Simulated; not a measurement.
# Li16SeBr15: the cost of one run

Program: an electronic-structure code. Level of theory: DFT PBE, scalar-relativistic, plane waves, PAW. These are calculated values, not measurements.

2 further runs of the same task are left out: 2 set aside as unsound or not needed.

**1. Starting point**

It takes space group Fm-3m (No. 225, cubic). The conventional cell has a = 5.509 Å, b = 5.509 Å, c = 5.509 Å, α = 90.00°, β = 90.00°, γ = 90.00°. Around Li (site symmetry m-3m) lie 6 Br at 2.75 Å. Around Br (site symmetry m-3m) lie 6 Li at 2.75 Å.

Structure file:

```
CELL_PARAMETERS angstrom
0.00000 2.75445 2.75445
2.75445 0.00000 2.75445
2.75445 2.75445 0.00000
ATOMIC_POSITIONS crystal
Li 0.00000 0.00000 0.00000
Br 0.50000 0.50000 0.50000
```

It goes back to an entry of the Materials Project, which need not be the stable form.

It is the result of an earlier relaxation at this level (volume 20.90 Å³/atom; gap on the mesh: 4.92 eV).

The host's static dielectric tensor, from an earlier linear-response run, has a mean of 17.55.

The perfect supercell (rows -3 1 1; 1 1 -3; 1 -3 1 in vectors of this cell) comes from an earlier run at this level (32 atoms, E(σ→0) -47855.3527 eV, gap 5.85 eV on its own mesh).

**2. Making the defect**

The atom at (0.250, 0.500, 0.750) of the supercell is replaced. The other atoms start on their ideal sites. Its neighbours are 6 Li at 2.75 Å.

**3. Relaxing the defect, charge 0**

input.yaml reads:

```yaml
crystal:
  lattice:
    - [5.5088933364, -5.5088933364, -5.5088933364]
    - [-5.5088933364, -5.5088933364, 5.5088933364]
    - [-5.5088933364, 5.5088933364, -5.5088933364]
  atoms:
    - { symbol: Li, position: [0.25, 0.25, 0.5], spin: 0.143 }
    - { symbol: Li, position: [0.25, 0.5, 0.25] }
    - { symbol: Li, position: [0.25, 0.75, 0.0], spin: 0.143 }
    - { symbol: Li, position: [0.0, 0.25, 0.75], spin: 0.143 }
    - { symbol: Li, position: [0.25, 0.0, 0.75] }
    - { symbol: Li, position: [0.0, 0.5, 0.5], spin: 0.143 }
    - { symbol: Li, position: [0.0, 0.75, 0.25] }
    - { symbol: Li, position: [0.75, 0.25, 0.0] }
    - { symbol: Li, position: [1.0, 1.0, 1.0] }
    - { symbol: Li, position: [0.75, 0.5, 0.75] }
    - { symbol: Li, position: [0.75, 0.75, 0.5] }
    - { symbol: Li, position: [0.5, 0.25, 0.25] }
    - { symbol: Li, position: [0.75, 0.0, 0.25] }
    - { symbol: Li, position: [0.5, 0.5, 0.0], spin: 0.143 }
    - { symbol: Li, position: [0.5, 0.75, 0.75], spin: 0.143 }
    - { symbol: Li, position: [0.5, 0.0, 0.5] }
    - { symbol: Se, position: [0.25, 0.5, 0.75], spin: 0.143 }
    - { symbol: Br, position: [0.25, 0.75, 0.5] }
    - { symbol: Br, position: [0.25, 0.0, 0.25] }
    - { symbol: Br, position: [0.0, 0.5, 0.0] }
    - { symbol: Br, position: [0.25, 0.25, 0.0] }
    - { symbol: Br, position: [0.0, 0.75, 0.75] }
    - { symbol: Br, position: [0.0, 0.0, 0.5] }
    - { symbol: Br, position: [0.75, 0.5, 0.25] }
    - { symbol: Br, position: [0.0, 0.25, 0.25] }
    - { symbol: Br, position: [0.75, 0.75, 0.0] }
    - { symbol: Br, position: [0.75, 0.0, 0.75] }
    - { symbol: Br, position: [0.5, 0.5, 0.5] }
    - { symbol: Br, position: [0.75, 0.25, 0.5] }
    - { symbol: Br, position: [0.5, 0.75, 0.25] }
    - { symbol: Br, position: [0.5, 0.0, 0.0] }
    - { symbol: Br, position: [0.5, 0.25, 0.75] }
  host:
    lattice:
      - [0.0, 2.7544466682, 2.7544466682]
      - [2.7544466682, 0.0, 2.7544466682]
      - [2.7544466682, 2.7544466682, 0.0]
    atoms:
      - { symbol: Li, position: [0.0, 0.0, 0.0] }
      - { symbol: Br, position: [0.5, 0.5, 0.5] }
basis:
  ecutwfc: 420
  xc_grid: 2
kpoints:
  mp_grid: { grid: [2, 2, 2], shift: [0.5, 0.5, 0.5] }
hamiltonian:
  xc: pbe
scf:
  occupations: { method: gaussian, width: 0.01 }
output:
  forces: true
  stress: false
  eigenvalues: true
  populations: true
  charged_corrections:
    defect_position: [0.25, 0.5, 0.75]
    epsilon: [[17.5523, 0.0, 0.0], [0.0, 17.5523, 0.0], [0.0, 0.0, 17.5523]]
  write_density: true
  write_potential: true
  elf: true
  volumetric_format: npy
magnetization:
  spin_polarized: true
relax:
  adjacent_minimum: "off"
  f_tol: 0.025
  max_steps: 45
```

Launch:

```
> dft run input.yaml --threads 4 --pin off --max-ram 6144MiB --backend cpu --events-out ev --progress --plain --runs-dir out
```

Q: Estimate wall time and peak memory on 4 threads of Arm Neoverse V2, shared host.

About 47 s, with a peak of 1.9 GiB.
